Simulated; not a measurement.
# Al2Cl: a trial structure relaxed

Aim: relax a trial structure of Al2Cl and see where it ends.

Computed with an electronic-structure code (DFT PBE, scalar-relativistic, plane waves, PAW, unless a step's input says otherwise).

### Step 1. The system as given

The structure is cubic, space group Fm-3m (No. 225). The conventional cell has a = 6.270 Å, b = 6.270 Å, c = 6.270 Å, α = 90.00°, β = 90.00°, γ = 90.00°. Around Al (site symmetry -43m) lie 4 Cl at 2.71 Å. Cl (site symmetry m-3m) is surrounded by 8 Al at 2.71 Å.

Coordinates:

```cif
data_structure
_symmetry_space_group_name_H-M 'Fm-3m'
_symmetry_Int_Tables_number 225
_cell_length_a 6.2697
_cell_length_b 6.2697
_cell_length_c 6.2697
_cell_angle_alpha 90.000
_cell_angle_beta 90.000
_cell_angle_gamma 90.000
_cell_volume 246.45
loop_
_atom_site_label
_atom_site_type_symbol
_atom_site_symmetry_multiplicity
_atom_site_Wyckoff_symbol
_atom_site_fract_x
_atom_site_fract_y
_atom_site_fract_z
_atom_site_occupancy
Al1 Al 8 c 0.25000 0.75000 0.75000 1
Cl1 Cl 4 b 0.50000 0.00000 0.00000 1
```

The cell is invented: random cell by space group and Wyckoff sites (Fm-3m, No. 225). The dimensions are guesses.

### Step 2. Probe: one point on a coarse mesh

The input, input.yaml:

```yaml
crystal:
  lattice:
    - [0.0, 3.13483984, 3.13483984]
    - [3.13483984, 0.0, 3.13483984]
    - [3.13483984, 3.13483984, 0.0]
  atoms:
    - { symbol: Al, position: [0.25, 0.25, 0.25] }
    - { symbol: Al, position: [0.75, 0.75, 0.75] }
    - { symbol: Cl, position: [0.5, 0.5, 0.5] }
basis:
  ecutwfc: 420
kpoints:
  mp_grid: { grid: [6, 6, 6] }
hamiltonian:
  xc: pbe
scf:
  occupations: { method: gaussian, width: 0.1 }
  lower_state_search: "off"
output:
  forces: true
  stress: true
  eigenvalues: true
```

On the command line:

```console
dft run input.yaml --threads 1 --pin off --max-ram 2560MiB --backend cpu --events-out ev --progress --plain --runs-dir out
```

What it wrote, shortened:

```text
Warning: RAYON_NUM_THREADS=1 ignored (pool sized by the plan → 1); use --threads N
[...]
Pseudopotentials: kind: paw
Pseudopotential: Al, paw, valence charge 3, recommended cutoff 420 eV (normal), Al.paw
Pseudopotential: Cl, paw, valence charge 7, recommended cutoff 420 eV (normal), Cl.paw
Functional definition: PBE
[...]
Crystal: 3 atoms, lattice volume = 61.614 Å³
Basis set: ecut = 420 eV, 1243 PW (Γ), exchange–correlation on 60×60×60 points (8 copies of the dense FFT grid, shifted against one another)
Bands: 11, of which v1, the nominal top of the filled ones, is band 7 counted from 1 (6 counted from 0)
Symmetry: 48 space group operations
Space group: Fm-3m (ITA 225), of the structure as read, at distance tolerance 3.9e-5 Å
k-points: 16 of 216
[...]
SCF iter   1: F=—  HF=-2152.428941 eV  |F-HF|=—  |Δ(HF+E_count)|=         —  Δρ=9.23e-3  dr2=9.75e-2  ethr=1.77e-3  ⟨swp⟩=5.4  Hψ=1213  notcnv=0
[...]
SCF iter   6: F=-2152.403573 eV  HF=-2152.403573 eV  |F-HF|=7.25e-9  |Δ(HF+E_count)|=   6.34e-8  Δρ=7.35e-6  dr2=7.21e-8  ethr=7.69e-10  ⟨swp⟩=5.5  Hψ=918  notcnv=0
[...]
SCF converged after 6 iterations
Free energy (F): -2152.403573 eV
[...]
E sigma→0 (E₀):  -2152.398682 eV
Entropy (-TS):   -0.009781 eV (-3.260 meV/atom)
Fermi energy:    6.384216 eV
[...]
--- Forces (eV/Å), atoms counted from 1 ---
  atom   1  Al     0.00000000     0.00000000     0.00000000
  atom   2  Al     0.00000000     0.00000000    -0.00000000
  atom   3  Cl     0.00000000    -0.00000000     0.00000000
[...]
--- Stress (GPa, compression-positive) ---
       11.175655      -0.000000       0.000000
       -0.000000      11.175655      -0.000000
       -0.000000       0.000000      11.175655
  P = ⅓ Tr σ = 11.1757 GPa (111.757 kbar)
--- Band table (eV; the first three rows and the last of 16) ---
  k-point 0: bands = ["-11.3079", "0.5729", "0.5729", "0.5729", "0.6130", "6.5370", "6.5370", "6.5370", "7.7075", "11.0000", "11.0000"]
[...]
```

Run time: 1.8 s. Hardware: 1 thread of Intel Xeon at 2.70GHz, shared host; peak memory 0.3 GiB.

The probe gives pressure 11.2 GPa, largest force 0.00 eV/Å, gap on this mesh none (metal). A cheap, loose relaxation comes first.

### Step 3. Coarse relaxation

Edit input.yaml of step 2 so:

```diff
@@ -22 +22,6 @@
   eigenvalues: true
+relax:
+  adjacent_minimum: "off"
+  f_tol: 0.04
+  max_steps: 70
+  cell: { stress_tol: 0.4 }
```

On the command line:

```console
dft run input.yaml --threads 1 --pin off --max-ram 2560MiB --backend cpu --events-out ev --progress --plain --runs-dir out
```

What it wrote:

```text
Warning: RAYON_NUM_THREADS=1 ignored (pool sized by the plan → 1); use --threads N
Engine: dft, x86_64-unknown-linux-gnu
[... 4 set-up lines as earlier in the session ...]
  parameter kappa = 0.804
  parameter beta = 0.06672455060314922
  exchange = pbe_x(kappa = kappa, mu = beta*pi^2/3)
  correlation = pbe_c(beta = beta)
Crystal: 3 atoms, lattice volume = 61.614 Å³
Basis set: ecut = 420 eV, 1243 PW (Γ), exchange–correlation on 60×60×60 points (8 copies of the dense FFT grid, shifted against one another)
Bands: 11, of which v1, the nominal top of the filled ones, is band 7 counted from 1 (6 counted from 0)
[... 2 set-up lines as earlier in the session ...]
k-points: 16 of 216
Non-local potential: Al, projectors of the file, l = 0: 2, l = 1: 2, l = 2: 1
Non-local potential: Cl, projectors of the file, l = 0: 2, l = 1: 2, l = 2: 2
PAW form: soft (Blöchl's): semilocal exchange-correlation on the pseudo side does not see the compensation charge
PAW one-centre angular grid: Al, 110 points (default); XC on 64 Gauss nodes
PAW one-centre angular grid: Cl, 110 points (default); XC on 64 Gauss nodes
Initial density: superposition of atomic densities (neutral atoms: chi_scale 0, normalization atom), corrected by the library's trained network
Initial wavefunctions: pseudopotential atomic-orbital guess
Functional: x = pbe(κ = 0.804, μ = 0.2195149727645171), c = pbe(β = 0.06672455060314922)
SCF iter   1: F=—  HF=-2152.428941 eV  |F-HF|=—  |Δ(HF+E_count)|=         —  Δρ=9.23e-3  dr2=9.75e-2  ethr=1.77e-3  ⟨swp⟩=5.4  Hψ=1213  notcnv=0
preconditioner: auto → Kerker (q_TF=auto, 2.105 Å⁻¹)  [metal: Δε(μ)=0.086 eV  Ē_g=7.622 eV  σ=0.100 eV  W_gap=0.40  n_scr=14 (ndim 8)  ℏωp=15.7 eV  f_vac=0.000  D(μ)=1.86/eV (n_scr^D=14)]
SCF iter   2: F=—  HF=-2152.405571 eV  |F-HF|=—  |Δ(HF+E_count)|=   2.34e-2  Δρ=3.45e-3  dr2=1.19e-2  ethr=7.50e-4  ⟨swp⟩=1.2  Hψ=307  notcnv=0
SCF iter   3: F=—  HF=-2152.403564 eV  |F-HF|=—  |Δ(HF+E_count)|=   2.01e-3  Δρ=1.36e-3  dr2=1.04e-3  ethr=9.18e-5  ⟨swp⟩=2.1  Hψ=244  notcnv=0
SCF iter   4: F=—  HF=-2152.403598 eV  |F-HF|=—  |Δ(HF+E_count)|=   3.33e-5  Δρ=1.67e-4  dr2=1.47e-5  ethr=7.97e-6  ⟨swp⟩=2.0  Hψ=241  notcnv=0
SCF iter   5: F=—  HF=-2152.403573 eV  |F-HF|=—  |Δ(HF+E_count)|=   2.52e-5  Δρ=3.32e-5  dr2=6.38e-7  ethr=1.13e-7  ⟨swp⟩=2.4  Hψ=280  notcnv=0
SCF iter   6: F=-2152.403573 eV  HF=-2152.403573 eV  |F-HF|=7.25e-9  |Δ(HF+E_count)|=   6.34e-8  Δρ=7.35e-6  dr2=7.21e-8  ethr=7.69e-10  ⟨swp⟩=5.5  Hψ=918  notcnv=0
SCF 1 converged in 6 iterations: F = -2152.403573 eV  dr2 = 7.21e-8
relax step   1: F+E_penalty+E_count = -2152.40357258 eV  Δ(F+E_penalty+E_count) = +0.000e0 eV  max|allowed force component| = 2.313e-17 eV/Å  Δτ_max = 0.0000 Å  P = +11.176 GPa  Ω = 61.614 Å³  (6 SCF iters, dr2 threshold 1.00e-7 eV, accepted)
Crystal: 3 atoms, lattice volume = 71.071 Å³
Basis set: ecut = 420 eV, 1411 PW (Γ), exchange–correlation on 60×60×60 points (8 copies of the dense FFT grid, shifted against one another)
Initial density: handed on by an earlier stage of this run
Initial wavefunctions: those handed on with the density
iter 1 solved again at ethr=3.96e-4 eV; its pass at ethr=3.10e-3 eV (dr2=5.15e-2 eV) is discarded
SCF iter   1: F=—  HF=-2152.878271 eV  |F-HF|=—  |Δ(HF+E_count)|=         —  Δρ=5.76e-3  dr2=5.36e-2  ethr=3.96e-4  ⟨swp⟩=1.0  Hψ=1388  notcnv=0
preconditioner: auto → Kerker (q_TF=auto, 2.056 Å⁻¹)  [metal: Δε(μ)=0.048 eV  Ē_g=7.032 eV  σ=0.100 eV  W_gap=0.25  n_scr=14 (ndim 8)  ℏωp=14.6 eV  f_vac=0.000  D(μ)=1.71/eV (n_scr^D=14)]
SCF iter   2: F=—  HF=-2152.864589 eV  |F-HF|=—  |Δ(HF+E_count)|=   1.37e-2  Δρ=2.53e-3  dr2=1.00e-2  ethr=3.96e-4  ⟨swp⟩=1.9  Hψ=241  notcnv=0
preconditioner: auto → none  [insulator: Δε(μ)=0.169 eV  Ē_g=6.982 eV  σ=0.100 eV  W_gap=0.51  n_scr=14 (ndim 8)  ℏωp=14.6 eV  f_vac=0.000  D(μ)=1.70/eV (n_scr^D=14)  ε∞_Penn≈5.4]
SCF iter   3: F=—  HF=-2152.862245 eV  |F-HF|=—  |Δ(HF+E_count)|=   2.34e-3  Δρ=6.07e-4  dr2=2.84e-4  ethr=7.71e-5  ⟨swp⟩=2.4  Hψ=259  notcnv=0
SCF iter   4: F=—  HF=-2152.862278 eV  |F-HF|=—  |Δ(HF+E_count)|=   3.29e-5  Δρ=4.72e-5  dr2=8.72e-7  ethr=2.18e-6  ⟨swp⟩=2.0  Hψ=265  notcnv=0
iter 5 did not close the SCF: its close was put off for the readings that it lacked (scf_convergence_deferred on its scf_iter line)
SCF iter   5: F=-2152.862279 eV  HF=-2152.862279 eV  |F-HF|=1.97e-10  |Δ(HF+E_count)|=   7.17e-7  Δρ=2.79e-6  dr2=3.86e-9  ethr=6.71e-9  ⟨swp⟩=2.6  Hψ=281  notcnv=0
SCF iter   6: F=-2152.862279 eV  HF=-2152.862279 eV  |F-HF|=2.23e-11  |Δ(HF+E_count)|=  4.89e-10  Δρ=2.37e-7  dr2=1.82e-11  ethr=2.97e-11  ⟨swp⟩=1.6  Hψ=633  notcnv=0
SCF 2 converged in 6 iterations: F = -2152.862279 eV  dr2 = 1.82e-11
relax step   2: F+E_penalty+E_count = -2152.86227914 eV  Δ(F+E_penalty+E_count) = -4.587e-1 eV  max|allowed force component| = 9.406e-17 eV/Å  Δτ_max = 0.0000 Å  P = +4.701 GPa  Ω = 71.071 Å³  energy of the carried Pulay correction = -8.453e-4 eV  (6 SCF iters, dr2 threshold 3.00e-7 eV, accepted)
Crystal: 3 atoms, lattice volume = 79.950 Å³
Basis set: ecut = 420 eV, 1471 PW (Γ), exchange–correlation on 60×60×60 points (8 copies of the dense FFT grid, shifted against one another)
iter 1 solved again at ethr=1.76e-4 eV; its pass at ethr=3.10e-3 eV (dr2=2.29e-2 eV) is discarded
SCF iter   1: F=—  HF=-2153.020021 eV  |F-HF|=—  |Δ(HF+E_count)|=         —  Δρ=3.46e-3  dr2=2.44e-2  ethr=1.76e-4  ⟨swp⟩=1.0  Hψ=1389  notcnv=0
preconditioner: auto → none  [insulator: Δε(μ)=0.175 eV  Ē_g=6.578 eV  σ=0.100 eV  W_gap=0.78  n_scr=14 (ndim 8)  ℏωp=13.8 eV  f_vac=0.000  D(μ)=1.29/eV (n_scr^D=8)  ε∞_Penn≈5.4]
SCF iter   2: F=—  HF=-2153.013687 eV  |F-HF|=—  |Δ(HF+E_count)|=   6.33e-3  Δρ=1.31e-3  dr2=2.99e-3  ethr=1.76e-4  ⟨swp⟩=1.9  Hψ=243  notcnv=0
SCF iter   3: F=—  HF=-2153.012972 eV  |F-HF|=—  |Δ(HF+E_count)|=   7.15e-4  Δρ=2.42e-4  dr2=4.53e-5  ethr=2.30e-5  ⟨swp⟩=2.2  Hψ=257  notcnv=0
SCF iter   4: F=—  HF=-2153.013045 eV  |F-HF|=—  |Δ(HF+E_count)|=   7.27e-5  Δρ=2.30e-5  dr2=2.30e-7  ethr=3.49e-7  ⟨swp⟩=2.1  Hψ=276  notcnv=0
iter 5 did not close the SCF: its close was put off for the readings that it lacked (scf_convergence_deferred on its scf_iter line)
SCF iter   5: F=-2153.013045 eV  HF=-2153.013045 eV  |F-HF|=4.10e-10  |Δ(HF+E_count)|=   3.22e-7  Δρ=1.29e-6  dr2=2.04e-9  ethr=1.77e-9  ⟨swp⟩=2.0  Hψ=256  notcnv=0
SCF iter   6: F=-2153.013045 eV  HF=-2153.013045 eV  |F-HF|=5.46e-12  |Δ(HF+E_count)|=  5.91e-10  Δρ=1.14e-7  dr2=9.05e-12  ethr=1.57e-11  ⟨swp⟩=1.5  Hψ=582  notcnv=0
SCF 3 converged in 6 iterations: F = -2153.013045 eV  dr2 = 9.05e-12
relax step   3: F+E_penalty+E_count = -2153.01304514 eV  Δ(F+E_penalty+E_count) = -1.508e-1 eV  max|allowed force component| = 6.785e-17 eV/Å  Δτ_max = 0.0000 Å  P = +1.033 GPa  Ω = 79.950 Å³  energy of the carried Pulay correction = -1.537e-3 eV  (6 SCF iters, dr2 threshold 3.00e-7 eV, accepted)
Crystal: 3 atoms, lattice volume = 82.865 Å³
Basis set: ecut = 420 eV, 1639 PW (Γ), exchange–correlation on 60×60×60 points (8 copies of the dense FFT grid, shifted against one another)
iter 1 solved again at ethr=1.75e-5 eV; its pass at ethr=3.10e-3 eV (dr2=2.27e-3 eV) is discarded
SCF iter   1: F=—  HF=-2153.024087 eV  |F-HF|=—  |Δ(HF+E_count)|=         —  Δρ=1.03e-3  dr2=2.32e-3  ethr=1.75e-5  ⟨swp⟩=1.1  Hψ=1321  notcnv=0
preconditioner: auto → none  [insulator: Δε(μ)=0.204 eV  Ē_g=6.406 eV  σ=0.100 eV  W_gap=0.83  n_scr=14 (ndim 8)  ℏωp=13.5 eV  f_vac=0.000  D(μ)=1.24/eV (n_scr^D=8)  ε∞_Penn≈5.5]
SCF iter   2: F=—  HF=-2153.023479 eV  |F-HF|=—  |Δ(HF+E_count)|=   6.08e-4  Δρ=3.81e-4  dr2=2.84e-4  ethr=1.75e-5  ⟨swp⟩=1.9  Hψ=241  notcnv=0
SCF iter   3: F=—  HF=-2153.023474 eV  |F-HF|=—  |Δ(HF+E_count)|=   5.43e-6  Δρ=6.64e-5  dr2=4.16e-6  ethr=2.18e-6  ⟨swp⟩=2.2  Hψ=257  notcnv=0
iter 4 did not close the SCF: its close was put off for the readings that it lacked (scf_convergence_deferred on its scf_iter line)
SCF iter   4: F=-2153.023474 eV  HF=-2153.023474 eV  |F-HF|=2.83e-8  |Δ(HF+E_count)|=   3.48e-7  Δρ=7.04e-6  dr2=2.17e-8  ethr=3.20e-8  ⟨swp⟩=2.0  Hψ=271  notcnv=0
iter 5 did not close the SCF: its close was put off for the readings that it lacked (scf_convergence_deferred on its scf_iter line)
SCF iter   5: F=-2153.023474 eV  HF=-2153.023474 eV  |F-HF|=6.14e-11  |Δ(HF+E_count)|=   3.25e-8  Δρ=4.03e-7  dr2=1.06e-10  ethr=1.67e-10  ⟨swp⟩=2.0  Hψ=265  notcnv=0
SCF iter   6: F=-2153.023474 eV  HF=-2153.023474 eV  |F-HF|=4.55e-13  |Δ(HF+E_count)|=  9.91e-11  Δρ=2.85e-8  dr2=6.75e-13  ethr=1.00e-12  ⟨swp⟩=1.2  Hψ=541  notcnv=0
SCF 4 converged in 6 iterations: F = -2153.023474 eV  dr2 = 6.75e-13
relax step   4: F+E_penalty+E_count = -2153.02347418 eV  Δ(F+E_penalty+E_count) = -1.043e-2 eV  max|allowed force component| = 5.397e-17 eV/Å  Δτ_max = 0.0000 Å  P = +0.162 GPa  Ω = 82.865 Å³  energy of the carried Pulay correction = -1.746e-3 eV  (6 SCF iters, dr2 threshold 3.00e-7 eV, accepted)
Basis set: ecut = 420 eV, 1639 PW (Γ), exchange–correlation on 72×72×72 points (8 copies of the dense FFT grid, shifted against one another)
Initial wavefunctions: pseudopotential atomic-orbital guess (no wavefunctions were taken with the density)
iter 1 solved again at ethr=1.69e-7 eV; its pass at ethr=3.10e-3 eV (dr2=2.20e-5 eV) is discarded
SCF iter   1: F=—  HF=-2153.030218 eV  |F-HF|=—  |Δ(HF+E_count)|=         —  Δρ=2.31e-4  dr2=5.92e-6  ethr=1.69e-7  ⟨swp⟩=3.0  Hψ=1663  notcnv=0
preconditioner: auto → none  [insulator: Δε(μ)=0.202 eV  Ē_g=6.382 eV  σ=0.100 eV  W_gap=0.82  n_scr=14 (ndim 8)  ℏωp=13.5 eV  f_vac=0.000  D(μ)=1.24/eV (n_scr^D=8)  ε∞_Penn≈5.5]
SCF iter   2: F=—  HF=-2153.030316 eV  |F-HF|=—  |Δ(HF+E_count)|=   9.79e-5  Δρ=1.16e-4  dr2=1.36e-6  ethr=4.55e-8  ⟨swp⟩=2.2  Hψ=265  notcnv=0
SCF iter   3: F=—  HF=-2153.030355 eV  |F-HF|=—  |Δ(HF+E_count)|=   3.94e-5  Δρ=4.88e-6  dr2=3.24e-9  ethr=1.04e-8  ⟨swp⟩=2.0  Hψ=280  notcnv=0
iter 4 did not close the SCF: its close was put off for the readings that it lacked (scf_convergence_deferred on its scf_iter line)
SCF iter   4: F=-2153.030355 eV  HF=-2153.030355 eV  |F-HF|=1.61e-10  |Δ(HF+E_count)|=   5.63e-8  Δρ=4.25e-7  dr2=4.55e-11  ethr=2.49e-11  ⟨swp⟩=2.0  Hψ=284  notcnv=0
iter 5 did not close the SCF: its close was put off for the readings that it lacked (scf_convergence_deferred on its scf_iter line)
SCF iter   5: F=-2153.030355 eV  HF=-2153.030355 eV  |F-HF|=2.27e-12  |Δ(HF+E_count)|=  1.78e-10  Δρ=6.18e-8  dr2=2.30e-12  ethr=1.00e-12  ⟨swp⟩=2.1  Hψ=273  notcnv=0
SCF iter   6: F=-2153.030355 eV  HF=-2153.030355 eV  |F-HF|=4.55e-13  |Δ(HF+E_count)|=  3.64e-12  Δρ=7.80e-9  dr2=2.09e-14  ethr=1.00e-12  ⟨swp⟩=1.4  Hψ=429  notcnv=0
SCF 5 converged in 6 iterations: F = -2153.030355 eV  dr2 = 2.09e-14
relax step   5: F+E_penalty+E_count = -2153.03035505 eV  Δ(F+E_penalty+E_count) = -6.881e-3 eV  max|allowed force component| = 4.780e-17 eV/Å  Δτ_max = 0.0000 Å  P = +0.251 GPa  Ω = 82.865 Å³  stress off target by 2.51e-1 GPa  SCF on the basis re-selected at this cell (its energy is not comparable with the rows above)  (6 SCF iters)
basis re-selected at this cell: Δ(F+E_penalty+E_count) = -6.881e-3 eV, ΔP = +0.090 GPa vs the last step (what re-selecting the basis moved, of the pressure what is left beyond the Pulay correction that the steps carried, after the strain that the cell walked since its last selection, with what the two solves' SCF thresholds leave and, on support functions, any second-order correction that the steps lacked; it is no measure of the basis error at this ecutwfc). The dense FFT grid was sized anew with the basis: this SCF ran on 36×36×36 points, the steps before it on 30×30×30, so part of this shift can come from that change (see relax.cell in the input reference). This SCF's stress stands 2.51e-1 GPa from its target on what of the cell is left free (relax.cell.stress_tol is 4.00e-1 GPa) and its largest allowed force component is 4.78e-17 eV/Å (relax.f_tol is 4.00e-2 eV/Å): within both
SCF converged after 6 iterations
Free energy (F): -2153.030355 eV
Harris-Foulkes:  -2153.030355 eV  (|F-HF|=4.55e-13)
Internal energy: -2153.024170 eV  (E = F + TS)
E sigma→0 (E₀):  -2153.027262 eV
Entropy (-TS):   -0.006185 eV (-2.062 meV/atom)
Fermi energy:    4.048694 eV
--- Per-component energies (eV) ---
  E_band       = -26.216434
  E_kinetic    = 195.546462
  E_local      = -335.321782  (includes V_loc(G=0)·N_el)
  E_nonlocal   = 52.246321
  E_hartree    = 118.463102
  E_xc         = -181.024874
  E_vxc        = -172.358241  (∫ρ·V_xc dr)
  E_paw        = -1592.866144  (= ΣΔE_a)
  E_vpaw       = -3.255487  (= ΣTr[D̂ρ^β])
  E_aug_tail   = 0.000088  (compensation charges beyond the density's cutoff)
  E_ewald      = -410.067343
  E_smearing   = -0.006185  (= −TS)
  E_closure    = 0.000000  (closes the sum)
  Σ components = -2153.030355   (vs F -2153.030355, Δ=0.00e0)
--- Forces (eV/Å), atoms counted from 1 ---
  atom   1  Al    -0.00000000    -0.00000000     0.00000000
  atom   2  Al     0.00000000     0.00000000    -0.00000000
  atom   3  Cl     0.00000000    -0.00000000     0.00000000
  max |Σ_I F_I| component: 3.01e-17 eV/Å
--- Stress (GPa, compression-positive) ---
        0.251253      -0.000000       0.000000
       -0.000000       0.251253      -0.000000
        0.000000      -0.000000       0.251253
  P = ⅓ Tr σ = 0.2513 GPa (2.513 kbar)
--- Band table (eV; the first three rows and the last of 16) ---
  k-point 0: bands = ["-12.5048", "-1.7641", "-0.8561", "-0.8561", "-0.8561", "3.2892", "4.2551", "4.2551", "4.2551", "8.2985", "8.2985"]
  k-point 1: bands = ["-12.4806", "-2.2590", "-0.9126", "-0.9126", "-0.3071", "2.3838", "4.4567", "4.4567", "5.5509", "7.2564", "7.2564"]
  k-point 2: bands = ["-12.4314", "-2.7642", "-1.0165", "-1.0165", "-0.1024", "2.3968", "4.7321", "4.7321", "6.1419", "6.9186", "6.9186"]
  k-point 15: bands = ["-12.3744", "-2.7238", "-2.0137", "-1.4875", "1.5496", "2.5363", "3.0033", "4.5081", "6.0593", "7.3915", "9.0738"]
--- Relaxed structure (4 steps of the walk, 4 accepted, 1 SCFs on fresh bases) ---
  F+E_penalty+E_count = -2153.03035505 eV   max|allowed force component| = 4.780e-17 eV/Å   (the final SCF, on the basis selected at the relaxed cell)
  cell:  # Å, volume = 82.8647 Å³
    - [2.5476860164477946e-34, 3.460294876343061, 3.4602948763430614]
    - [3.460294876343061, 2.0317795981171164e-33, 3.4602948763430614]
    - [3.460294876343061, 3.460294876343061, -3.630452573438108e-34]
  atoms:
    - { symbol: Al, position: [0.25, 0.25, 0.25] }
    - { symbol: Al, position: [0.7500000000000001, 0.7500000000000001, 0.7499999999999999] }
    - { symbol: Cl, position: [0.5, 0.5, 0.5] }
```

Run time: 5.5 s. Hardware: 1 thread of Intel Xeon at 2.70GHz, shared host; peak memory 0.35 GiB.

The steps of the relaxation:

```csv
step,E - E(step 1) (eV/cell),largest force component (eV/Å),pressure (GPa),volume (Å³)
1,0.0000,0.0000,11.18,61.61
2,-0.4587,0.0000,4.70,71.07
3,-0.6095,0.0000,1.03,79.95
4,-0.6199,0.0000,0.16,82.86
5,-0.6268,0.0000,0.25,82.86
```

Step 1 is the start. Step 5 repeats the geometry before it on a plane-wave basis chosen anew for that cell, so its energy need not be comparable with the rows above.

Lengths and angles in the start's conventional setting:

|  | before | after | change |
| --- | --- | --- | --- |
| a (Å) | 6.270 | 6.921 | +10.4 % |
| b (Å) | 6.270 | 6.921 | +10.4 % |
| c (Å) | 6.270 | 6.921 | +10.4 % |
| volume (Å³/atom) | 20.54 | 27.62 | +34.5 % |
| shortest distance (Å) | 2.715 | 2.997 | +10.4 % |
| space group (0.01 Å) | Fm-3m | Fm-3m | same |

Forces and stress were held to the start's 48 operations: a distortion of lower symmetry was not tested.

[end of part 1 of 2]
